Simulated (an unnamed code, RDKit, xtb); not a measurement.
**C6H10N2: which of the isomers drawn lies lowest?**

A sample of isomers of C6H10N2 is drawn. Aim: find which of them has the lowest free energy at 298.15 K, then its properties. The sample is small against all isomers, and the most stable one of this formula need not be in it.

Plan: many cheap relaxations first (GFN2-xTB), then density-functional screening, relaxation at PBE-D3(BJ)/def2-SVP, vibrations (at GFN2-xTB) and a final energy. The numbers are computed, not measured.

### 1 Candidates

Isomers were taken from a list of plausible structures; this is a sample, not all of them. That gives 14 candidates.

| label | SMILES | spin |
| --- | --- | --- |
| c104 | C=N[C@H]1C[C@H](N=C)C1 | singlet |
| c240 | C[C@H](/C=C\C#N)CN | singlet |
| c267 | NC/C=C1C=C/1CN | singlet |
| c392 | CCCCC(=N)C#N | singlet |
| c425 | CC(C)n1ccnc1 | singlet |
| c500 | CNC[C@@H]1C[C@@H]1C#N | singlet |
| c524 | CCc1c[nH]c(C)n1 | singlet |
| c561 | C=C(C#N)CCNC | singlet |
| c574 | N=CC=C=CCCN | singlet |
| c747 | C=N[C@@]12C[C@@H]1C[C@H]2N | singlet |
| c750 | Cc1ncn(C)c1C | singlet |
| c891 | CC#CCC(=N)CN | singlet |
| c934 | CN(C)c1cc[nH]c1 | singlet |
| c948 | C=NC1=C[C@H](CN)C1 | singlet |

Candidates are built by distance geometry, with a force field where one applies, in up to four conformers (letters a to d).

### 2 Cheap relaxation of all starts

All 40 starts are relaxed the same way. One of them, c747a (taken from a list of plausible isomers, embedded by distance geometry and MMFF94), in full:

Input file start.xyz:

```xyz
18
c747a
C      0.831801     1.386069    -1.589943
C     -0.312216     0.516476     0.177733
C      0.573741    -0.064226     1.154309
C     -0.587683     0.718950     1.630110
C     -2.007503     0.281723     1.493018
C     -1.774640     0.012293    -0.000805
N      0.108212     1.664044    -0.578402
N     -2.582291     0.884972    -0.841032
H      1.106538     0.314224    -1.912817
H      1.294910     2.202751    -2.236976
H      1.588585     0.422432     1.326918
H      0.612761    -1.126742     1.332001
H     -0.518111     1.744128     2.009337
H     -2.722035     1.065016     1.682556
H     -2.278558    -0.589885     2.048202
H     -1.794251    -1.050851    -0.316887
H     -2.372164     1.879710    -0.585897
H     -2.321929     0.851344    -1.809072
```

The run is started by

```console
$ xtb start.xyz --gfn 2 --opt
```

Standard output, shortened:

```text
* xtb version 6.7.1
[...]
          :  # basis functions                  42          :
[...]
          :  # electrons                        44          :
[...]
          :  Hamiltonian                  GFN2-xTB          :
[...]
          :  net charge                          0          :
          :  unpaired electrons                  0          :
[...]
   *** convergence criteria satisfied after 10 iterations ***
[...]
   *** GEOMETRY OPTIMIZATION CONVERGED AFTER 42 ITERATIONS ***
[...]
   *** convergence criteria satisfied after 3 iterations ***
[...]
         ::                     SUMMARY                     ::
         :::::::::::::::::::::::::::::::::::::::::::::::::::::
         :: total energy             -23.708763993078 Eh    ::
         :: gradient norm              0.000457378176 Eh/a0 ::
         :: HOMO-LUMO gap              3.073952838642 eV    ::
         ::.................................................::
         :: SCC energy               -24.045685182263 Eh    ::
         :: -> isotropic ES            0.017184554175 Eh    ::
         :: -> anisotropic ES          0.003790935846 Eh    ::
         :: -> anisotropic XC          0.022202120431 Eh    ::
         :: -> dispersion             -0.012705496623 Eh    ::
         :: repulsion energy           0.336921189184 Eh    ::
         :: add. restraining           0.000000000000 Eh    ::
         :: total charge               0.000000000000 e     ::
         :::::::::::::::::::::::::::::::::::::::::::::::::::::
[...]
        22        2.0000           -0.3598787              -9.7928 (HOMO)
        23                         -0.2469130              -6.7188 (LUMO)
[...]
     #   Z          covCN         q      C6AA      α(0)
     1   6          2.797     0.029    27.333     8.564
     2   6          4.046     0.063    19.445     6.264
     3   6          3.816    -0.069    21.798     6.645
     4   6          4.028    -0.026    20.948     6.502
     5   6          3.982    -0.071    21.775     6.630
     6   6          3.957     0.047    19.712     6.309
     7   7          1.821    -0.210    26.392     7.612
     8   7          2.629    -0.334    28.600     7.943
     9   1          0.924     0.006     2.954     2.688
    10   1          0.926     0.044     2.398     2.422
    11   1          0.926     0.039     2.466     2.456
    12   1          0.926     0.039     2.460     2.453
    13   1          0.926     0.029     2.597     2.520
    14   1          0.925     0.050     2.314     2.379
[...]
molecular dipole:
                 x           y           z       tot (Debye)
 q only:        0.097       0.017       0.187
   full:        0.764       0.189       0.295       2.137
molecular quadrupole (traceless):
[...]
          | TOTAL ENERGY              -23.708763993078 Eh   |
          | GRADIENT NORM               0.000457378176 Eh/α |
          | HOMO-LUMO GAP               3.073952838642 eV   |
           -------------------------------------------------
[...]
```

Hardware: 4 threads of Arm Neoverse V1, shared host.

### 3 What the search left

40 of the 40 relaxations converged; 1 ended on a minimum already found. 39 distinct structures remain, the lowest 22 here:

| label | start | SMILES after | spin | energy (kcal/mol) |
| --- | --- | --- | --- | --- |
| c750a | drawn | Cc1ncn(C)c1C | singlet | 0.0 |
| c524a | drawn | CCc1c[nH]c(C)n1 | singlet | 4.0 |
| c425a | drawn | CC(C)n1ccnc1 | singlet | 4.3 |
| c934a | drawn | CN(C)c1cc[nH]c1 | singlet | 20.3 |
| c500a | drawn | CNC[C@@H]1C[C@@H]1C#N | singlet | 57.5 |
| c392a | drawn | CCCCC(=N)C#N | singlet | 57.7 |
| c392c | drawn | CCCCC(=N)C#N | singlet | 58.1 |
| c500d | drawn | CNC[C@@H]1C[C@@H]1C#N | singlet | 58.3 |
| c500c | drawn | CNC[C@@H]1C[C@@H]1C#N | singlet | 58.4 |
| c392b | drawn | CCCCC(=N)C#N | singlet | 58.4 |
| c500b | drawn | CNC[C@@H]1C[C@@H]1C#N | singlet | 58.5 |
| c392d | drawn | CCCCC(=N)C#N | singlet | 58.6 |
| c240b | drawn | C[C@H](/C=C\C#N)CN | singlet | 61.9 |
| c104b | drawn | C=N[C@H]1C[C@H](N=C)C1 | singlet | 62.3 |
| c240a | drawn | C[C@H](/C=C\C#N)CN | singlet | 62.4 |
| c240c | drawn | C[C@H](/C=C\C#N)CN | singlet | 62.9 |
| c561a | drawn | C=C(C#N)CCNC | singlet | 63.4 |
| c561b | drawn | C=C(C#N)CCNC | singlet | 63.4 |
| c561c | drawn | C=C(C#N)CCNC | singlet | 63.5 |
| c104c | drawn | C=N[C@H]1C[C@H](N=C)C1 | singlet | 63.6 |
| c561d | drawn | C=C(C#N)CCNC | singlet | 64.0 |
| c240d | drawn | C[C@H](/C=C\C#N)CN | singlet | 64.5 |

### 4 Second filter: single points

A choice of the minima (the low ones first, few conformers of a pattern, up to a cap) and the lowest that fell apart get a single point at r2SCAN-D4/def2-SVP on the tight-binding geometry, and one at HF/STO-3G for comparison. The lowest singlets are also tried as triplets at the same geometry (label ending in t). The first, c750a:

Input file input.yaml:

```yaml
crystal:
  periodic: [false, false, false]
  atoms:
    - {symbol: C, position_ang: [-0.703336, -3.194262, -0.222302]}
    - {symbol: C, position_ang: [-0.315448, -1.845011, 0.275766]}
    - {symbol: C, position_ang: [-0.592470, 0.131947, 1.020688]}
    - {symbol: C, position_ang: [1.772593, 0.905191, 1.252309]}
    - {symbol: C, position_ang: [0.939680, -1.315843, 0.445998]}
    - {symbol: C, position_ang: [2.291385, -1.882865, 0.206257]}
    - {symbol: "N", position_ang: [-1.252952, -0.924637, 0.640211]}
    - {symbol: N, position_ang: [0.747209, -0.041439, 0.927531]}
    - {symbol: H, position_ang: [-0.352725, -3.346227, -1.242932]}
    - {symbol: H, position_ang: [-0.279298, -3.976772, 0.406013]}
    - {symbol: H, position_ang: [-1.785928, -3.274581, -0.205807]}
    - {symbol: H, position_ang: [-1.038339, 1.041718, 1.371349]}
    - {symbol: H, position_ang: [2.370258, 1.144476, 0.368954]}
    - {symbol: H, position_ang: [1.310295, 1.818124, 1.624157]}
    - {symbol: H, position_ang: [2.436569, 0.504580, 2.021908]}
    - {symbol: H, position_ang: [2.843153, -1.284839, -0.520382]}
    - {symbol: H, position_ang: [2.197363, -2.894610, -0.176835]}
    - {symbol: H, position_ang: [2.872003, -1.912860, 1.129574]}
basis:
  gaussian:
    orbitals: def2-SVP
total_charge: 0
hamiltonian:
  xc: {name: r2SCAN}
  dispersion: d4
scf:
  lower_state_search: off
```

The run is started by

```console
$ dft run input.yaml --threads 4 --pin off --max-ram 7830MiB --events-out events.jsonl --progress --plain --runs-dir runs
```

Standard output, shortened:

```text
Warning: RAYON_NUM_THREADS=4 ignored (pool sized by the plan → 4); use --threads N
Functional definition: r2SCAN
  name "r2SCAN"
[...]
1872 factors; their error is unknown
[...]
mean field -9352.81991789 eV, -343.7097924133 hartree, gradient 2.6e-6 eV, S^2 0.000000; 0 other end points of the search recorded, 0 dependent functions left out
reference -9352.81992942 eV, -343.7097928373 hartree; 30, 30 occupied and 132, 132 virtual orbitals, 1872 factors
Total energy: -9352.94336473 eV, -343.7143290011 hartree
Checks for a lower state left out: stability, starts, cluster_reference, orbital_swaps, neighbouring_geometries, increment
```

It took 2.6 s on 4 threads of Arm Neoverse V1, shared host; peak memory 0.23 GiB.

Relative energies in kcal/mol, each column from its lowest structure that stays in one piece:

```
 label           SMILES     spin  GFN2-xTB  HF/STO-3G  r2SCAN-D4/def2-SVP
 c524a  CCc1c[nH]c(C)n1  singlet       4.0        0.0                 0.0
 c750a     Cc1ncn(C)c1C  singlet       0.0        0.6                 4.1
 c425a     CC(C)n1ccnc1  singlet       4.3        5.7                 8.6
 c934a  CN(C)c1cc[nH]c1  singlet      20.3       29.7                23.7
c524at  CCc1c[nH]c(C)n1  triplet         –          –                99.3
c750at     Cc1ncn(C)c1C  triplet         –          –               102.4
c425at     CC(C)n1ccnc1  triplet         –          –               113.9
```

### 5 Refinement at PBE-D3(BJ)/def2-SVP

3 candidates are relaxed at PBE-D3(BJ)/def2-SVP (chosen among the lowest in one piece). The first, c524a:

Input file input.yaml:

```yaml
basis:
  gaussian:
    orbitals: def2-SVP
crystal:
  periodic: [false, false, false]
  atoms:
    - {symbol: C, position_ang: [-0.680945, -1.190521, -1.853872]}
    - {symbol: C, position_ang: [-0.157812, -0.055563, -0.972176]}
    - {symbol: C, position_ang: [0.717226, -0.581968, 0.113971]}
    - {symbol: C, position_ang: [2.077140, -0.711755, 0.136291]}
    - {symbol: C, position_ang: [1.205361, -1.470392, 2.002816]}
    - {symbol: C, position_ang: [1.124471, -2.066751, 3.359616]}
    - {symbol: N, position_ang: [2.382029, -1.279442, 1.347263]}
    - {symbol: N, position_ang: [0.197372, -1.061215, 1.282788]}
    - {symbol: H, position_ang: [-1.333905, -0.798823, -2.630672]}
    - {symbol: H, position_ang: [0.145959, -1.716292, -2.326785]}
    - {symbol: H, position_ang: [-1.240759, -1.899292, -1.249400]}
    - {symbol: H, position_ang: [-1.002242, 0.463943, -0.517253]}
    - {symbol: H, position_ang: [0.407717, 0.653915, -1.580037]}
    - {symbol: H, position_ang: [2.830001, -0.452395, -0.579083]}
    - {symbol: H, position_ang: [3.304236, -1.503476, 1.682689]}
    - {symbol: H, position_ang: [0.083297, -2.106961, 3.662420]}
    - {symbol: H, position_ang: [1.536065, -3.075953, 3.362414]}
    - {symbol: H, position_ang: [1.681793, -1.465821, 4.078146]}
relax:
  f_tol: 0.006
hamiltonian:
  xc: {name: PBE}
  dispersion: d3bj
scf:
  lower_state_search: off
```

The run is started by

```console
$ dft run input.yaml --threads 4 --pin off --max-ram 7830MiB --events-out events.jsonl --progress --plain --runs-dir runs
```

Standard output:

```text
Warning: RAYON_NUM_THREADS=4 ignored (pool sized by the plan → 4); use --threads N
The last accepted step is kept in runs//last_step.txt (removed where the run ends without a failure and the disk answers)
Functional definition: PBE
  name "PBE"
  parameter kappa = 0.804
  parameter beta = 0.06672455060314922
  exchange = pbe_x(kappa = kappa, mu = beta*pi^2/3)
  correlation = pbe_c(beta = beta)
these checks for a lower state are left out or cut short: stability, starts, cluster_reference, orbital_swaps, neighbouring_geometries, increment
1872 factors; their error is unknown
mean field evaluation 1: about -9329.7651 eV, gradient 8.1e1 eV
mean field evaluation 2: about -9304.5159 eV, gradient 1.3e2 eV
mean field evaluation 4: about -9346.4486 eV, gradient 1.1e1 eV
mean field evaluation 8: about -9346.7280 eV, gradient 1.7e-1 eV
mean field evaluation 16: about -9346.6125 eV, gradient 1.3e-3 eV
mean field -9346.61246794 eV, -343.4816728353 hartree, gradient 3.1e-6 eV, S^2 0.000000; 0 other end points of the search recorded, 0 dependent functions left out
the calculation of the forces begins
reference -9346.61250840 eV, -343.4816743222 hartree; 30, 30 occupied and 132, 132 virtual orbitals, 1872 factors
relax step   1: F+E_penalty+E_count = -9347.03440825 eV  Δ(F+E_penalty+E_count) = +0.000e0 eV  max|allowed force component| = 1.295e0 eV/Å  Δτ_max = 0.0000 Å  (21 SCF iters, accepted)
these checks for a lower state are left out or cut short: stability, starts, cluster_reference, orbital_swaps, neighbouring_geometries, increment
1872 factors; their error is unknown
mean field -9346.74101159 eV, -343.4863967274 hartree, gradient 1.3e-6 eV, S^2 0.000000; 0 other end points of the search recorded, 0 dependent functions left out
the calculation of the forces begins
reference -9346.74105254 eV, -343.4863982323 hartree; 30, 30 occupied and 132, 132 virtual orbitals, 1872 factors
relax step   2: F+E_penalty+E_count = -9347.16139666 eV  Δ(F+E_penalty+E_count) = -1.270e-1 eV  max|allowed force component| = 4.581e-1 eV/Å  Δτ_max = 0.0550 Å  (22 SCF iters, accepted)
these checks for a lower state are left out or cut short: stability, starts, cluster_reference, orbital_swaps, neighbouring_geometries, increment
1872 factors; their error is unknown
mean field evaluation 32: about -9346.8559 eV, gradient 2.1e0 eV
mean field -9346.75522653 eV, -343.4869191166 hartree, gradient 1.1e-6 eV, S^2 0.000000; 0 other end points of the search recorded, 0 dependent functions left out
the calculation of the forces begins
reference -9346.75526772 eV, -343.4869206306 hartree; 30, 30 occupied and 132, 132 virtual orbitals, 1872 factors
relax step   3: F+E_penalty+E_count = -9347.17514071 eV  Δ(F+E_penalty+E_count) = -1.374e-2 eV  max|allowed force component| = 5.793e-2 eV/Å  Δτ_max = 0.0368 Å  (22 SCF iters, accepted)
[... from here on, the SCF cycles and remarks between the steps are left out ...]
relax step   4: F+E_penalty+E_count = -9347.17660956 eV  Δ(F+E_penalty+E_count) = -1.469e-3 eV  max|allowed force component| = 4.715e-2 eV/Å  Δτ_max = 0.0287 Å  (21 SCF iters, accepted)
relax step   5: F+E_penalty+E_count = -9347.18153569 eV  Δ(F+E_penalty+E_count) = -4.926e-3 eV  max|allowed force component| = 4.263e-2 eV/Å  Δτ_max = 0.0836 Å  (20 SCF iters, accepted)
relax step   6: F+E_penalty+E_count = -9347.18027147 eV  Δ(F+E_penalty+E_count) = +1.264e-3 eV  max|allowed force component| = 1.982e-1 eV/Å  Δτ_max = 0.1963 Å  (20 SCF iters, rejected (line search))
relax step   7: F+E_penalty+E_count = -9347.17574331 eV  Δ(F+E_penalty+E_count) = +5.792e-3 eV  max|allowed force component| = 2.803e-1 eV/Å  Δτ_max = 0.0981 Å  (21 SCF iters, rejected (line search))
relax step   8: F+E_penalty+E_count = -9347.18386019 eV  Δ(F+E_penalty+E_count) = -2.324e-3 eV  max|allowed force component| = 4.496e-2 eV/Å  Δτ_max = 0.0478 Å  (21 SCF iters, accepted)
relax step   9: F+E_penalty+E_count = -9347.18699325 eV  Δ(F+E_penalty+E_count) = -3.133e-3 eV  max|allowed force component| = 4.812e-2 eV/Å  Δτ_max = 0.0976 Å  (20 SCF iters, accepted)
relax step  10: F+E_penalty+E_count = -9347.18738775 eV  Δ(F+E_penalty+E_count) = -3.945e-4 eV  max|allowed force component| = 7.590e-2 eV/Å  Δτ_max = 0.0750 Å  (21 SCF iters, accepted)
relax step  11: F+E_penalty+E_count = -9347.18839474 eV  Δ(F+E_penalty+E_count) = -1.007e-3 eV  max|allowed force component| = 6.142e-2 eV/Å  Δτ_max = 0.0140 Å  (22 SCF iters, accepted)
relax step  12: F+E_penalty+E_count = -9347.18936074 eV  Δ(F+E_penalty+E_count) = -9.660e-4 eV  max|allowed force component| = 1.976e-2 eV/Å  Δτ_max = 0.0159 Å  (22 SCF iters, accepted)
relax step  13: F+E_penalty+E_count = -9347.18953548 eV  Δ(F+E_penalty+E_count) = -1.747e-4 eV  max|allowed force component| = 9.988e-3 eV/Å  Δτ_max = 0.0133 Å  (23 SCF iters, accepted)
relax step  14: F+E_penalty+E_count = -9347.18967755 eV  Δ(F+E_penalty+E_count) = -1.421e-4 eV  max|allowed force component| = 1.088e-2 eV/Å  Δτ_max = 0.0242 Å  (22 SCF iters, accepted)
relax step  15: F+E_penalty+E_count = -9347.18972833 eV  Δ(F+E_penalty+E_count) = -5.078e-5 eV  max|allowed force component| = 7.233e-3 eV/Å  Δτ_max = 0.0195 Å  (22 SCF iters, accepted)
relax step  16: F+E_penalty+E_count = -9347.18973003 eV  Δ(F+E_penalty+E_count) = -1.699e-6 eV  max|allowed force component| = 7.996e-3 eV/Å  Δτ_max = 0.0035 Å  (24 SCF iters, accepted)
these checks for a lower state are left out or cut short: stability, starts, cluster_reference, orbital_swaps, neighbouring_geometries, increment
1872 factors; their error is unknown
mean field -9346.76952605 eV, -343.4874446143 hartree, gradient 9.8e-7 eV, S^2 0.000000; 0 other end points of the search recorded, 0 dependent functions left out
the calculation of the forces begins
reference -9346.76956715 eV, -343.4874461249 hartree; 30, 30 occupied and 132, 132 virtual orbitals, 1872 factors
relax step  17: F+E_penalty+E_count = -9347.18973778 eV  Δ(F+E_penalty+E_count) = -7.756e-6 eV  max|allowed force component| = 1.504e-3 eV/Å  Δτ_max = 0.0025 Å  (24 SCF iters, accepted)
Total energy: -9347.18977889 eV, -343.5028886213 hartree
Atom 0 at    -0.856022    -1.216153    -1.743084 Å, force    -0.000382     0.001346    -0.000709 eV/Å
Atom 1 at    -0.032344    -0.093654    -1.098315 Å, force    -0.000081    -0.001319     0.000105 eV/Å
Atom 2 at     0.806154    -0.575304     0.049639 Å, force    -0.000109     0.001144     0.001504 eV/Å
Atom 3 at     2.184667    -0.528278     0.204562 Å, force     0.000575    -0.000421    -0.000692 eV/Å
Atom 4 at     1.229184    -1.503884     1.968285 Å, force     0.000019    -0.000790    -0.000360 eV/Å
Atom 5 at     1.095494    -2.183208     3.291990 Å, force     0.000132    -0.000248    -0.000254 eV/Å
Atom 6 at     2.436677    -1.120494     1.430937 Å, force     0.000104    -0.000211     0.000860 eV/Å
Atom 7 at     0.233689    -1.185369     1.150872 Å, force    -0.000305     0.000564    -0.000054 eV/Å
Atom 8 at    -1.525864    -0.826231    -2.536049 Å, force    -0.000482    -0.000316    -0.000389 eV/Å
Atom 9 at    -0.197697    -1.986417    -2.194426 Å, force     0.000513    -0.000270    -0.000203 eV/Å
Atom 10 at    -1.477128    -1.716917    -0.974131 Å, force    -0.000173     0.000019     0.000458 eV/Å
Atom 11 at    -0.723505     0.695576    -0.727987 Å, force    -0.000464     0.000061     0.000040 eV/Å
Atom 12 at     0.623593     0.393210    -1.849811 Å, force     0.000266     0.000026    -0.000263 eV/Å
Atom 13 at     2.984975    -0.133924    -0.430253 Å, force     0.000282    -0.000004    -0.000186 eV/Å
Atom 14 at     3.355261    -1.247412     1.855817 Å, force     0.000233     0.000062    -0.000241 eV/Å
Atom 15 at     0.021743    -2.360264     3.481841 Å, force    -0.000287    -0.000302    -0.000116 eV/Å
Atom 16 at     1.618681    -3.162788     3.316018 Å, force     0.000482     0.000171     0.000155 eV/Å
Atom 17 at     1.499446    -1.567248     4.123231 Å, force    -0.000322     0.000489     0.000344 eV/Å
Dipole moment:     0.658530    -0.036373     0.211730 e Å
Checks for a lower state left out: stability, starts, cluster_reference, orbital_swaps, neighbouring_geometries, increment
```

It took 29 s on 4 threads of Arm Neoverse V1, shared host; peak memory 0.22 GiB.

Energy change by step (eV): 0.0000, -0.1270, -0.1407, -0.1422, -0.1471, -0.1459, -0.1413, -0.1495, -0.1526, -0.1530, -0.1540, -0.1550, -0.1551, -0.1553, -0.1553, -0.1553, -0.1553.

After the run. Some bond lengths: C1–C2 1.534 Å, C2–C3 1.501 Å, C3–C4 1.388 Å, C5–C6 1.494 Å, C4–N7 1.385 Å, C5–N7 1.376 Å, C3–N8 1.383 Å, C5–N8 1.327 Å, C1–H9 1.109 Å, C1–H10 1.109 Å, C1–H11 1.108 Å, C2–H12 1.113 Å, C2–H13 1.110 Å, C4–H14 1.095 Å, N7–H15 1.020 Å, C6–H16 1.105 Å. Some angles: C1–C2–C3 112.7°, C2–C3–C4 129.0°, C2–C3–N8 121.3°, C4–C3–N8 109.7°, C3–C4–N7 105.4°, C6–C5–N7 123.5°, C6–C5–N8 126.0°, N7–C5–N8 110.5°, C4–N7–C5 107.8°, C3–N8–C5 106.6°.

### 6 The relaxed candidates

```
label     spin  r2SCAN-D4/def2-SVP (kcal/mol)  PBE-D3(BJ)/def2-SVP, relaxed (kcal/mol)  time
c524a  singlet                            0.0                                      0.0  29 s
c750a  singlet                            4.1                                      3.8  78 s
c425a  singlet                            8.6                                      8.8  11 s
```

c524a: Some bond lengths: C1–C2 1.534 Å, C2–C3 1.501 Å, C3–C4 1.388 Å, C5–C6 1.494 Å, C4–N7 1.385 Å, C5–N7 1.376 Å, C3–N8 1.383 Å, C5–N8 1.327 Å, C1–H9 1.109 Å, C1–H10 1.109 Å, C1–H11 1.108 Å, C2–H12 1.113 Å, C2–H13 1.110 Å, C4–H14 1.095 Å, N7–H15 1.020 Å, C6–H16 1.105 Å. Some angles: C1–C2–C3 112.7°, C2–C3–C4 129.0°, C2–C3–N8 121.3°, C4–C3–N8 109.7°, C3–C4–N7 105.4°, C6–C5–N7 123.5°, C6–C5–N8 126.0°, N7–C5–N8 110.5°, C4–N7–C5 107.8°, C3–N8–C5 106.6°.

c750a: Some bond lengths: C1–C2 1.497 Å, C2–C5 1.396 Å, C5–C6 1.491 Å, C2–N7 1.382 Å, C3–N7 1.320 Å, C3–N8 1.375 Å, C4–N8 1.446 Å, C5–N8 1.393 Å, C1–H9 1.110 Å, C1–H10 1.107 Å, C1–H11 1.110 Å, C3–H12 1.099 Å, C4–H13 1.110 Å, C4–H14 1.106 Å, C4–H15 1.110 Å, C6–H16 1.112 Å. Some angles: C1–C2–C5 128.5°, C1–C2–N7 121.3°, C5–C2–N7 110.2°, C2–C5–C6 132.6°, C2–C5–N8 105.1°, C6–C5–N8 122.3°, C2–N7–C3 105.7°, N7–C3–N8 112.2°, C3–N8–C4 127.0°, C3–N8–C5 106.8°.

c425a: Some bond lengths: C1–C2 1.532 Å, C2–C3 1.532 Å, C4–C5 1.388 Å, C2–N7 1.467 Å, C4–N7 1.385 Å, C6–N7 1.376 Å, C5–N8 1.376 Å, C6–N8 1.323 Å, C1–H9 1.107 Å, C1–H10 1.108 Å, C1–H11 1.109 Å, C2–H12 1.111 Å, C3–H13 1.108 Å, C3–H14 1.109 Å, C3–H15 1.107 Å, C4–H16 1.095 Å. Some angles: C1–C2–C3 112.7°, C1–C2–N7 111.1°, C3–C2–N7 111.1°, C4–C5–N8 110.7°, C5–C4–N7 105.4°, C2–N7–C4 127.2°, C2–N7–C6 126.4°, C4–N7–C6 106.4°, N7–C6–N8 112.4°, C5–N8–C6 105.1°.

(Part 1 of 2 ends here.)
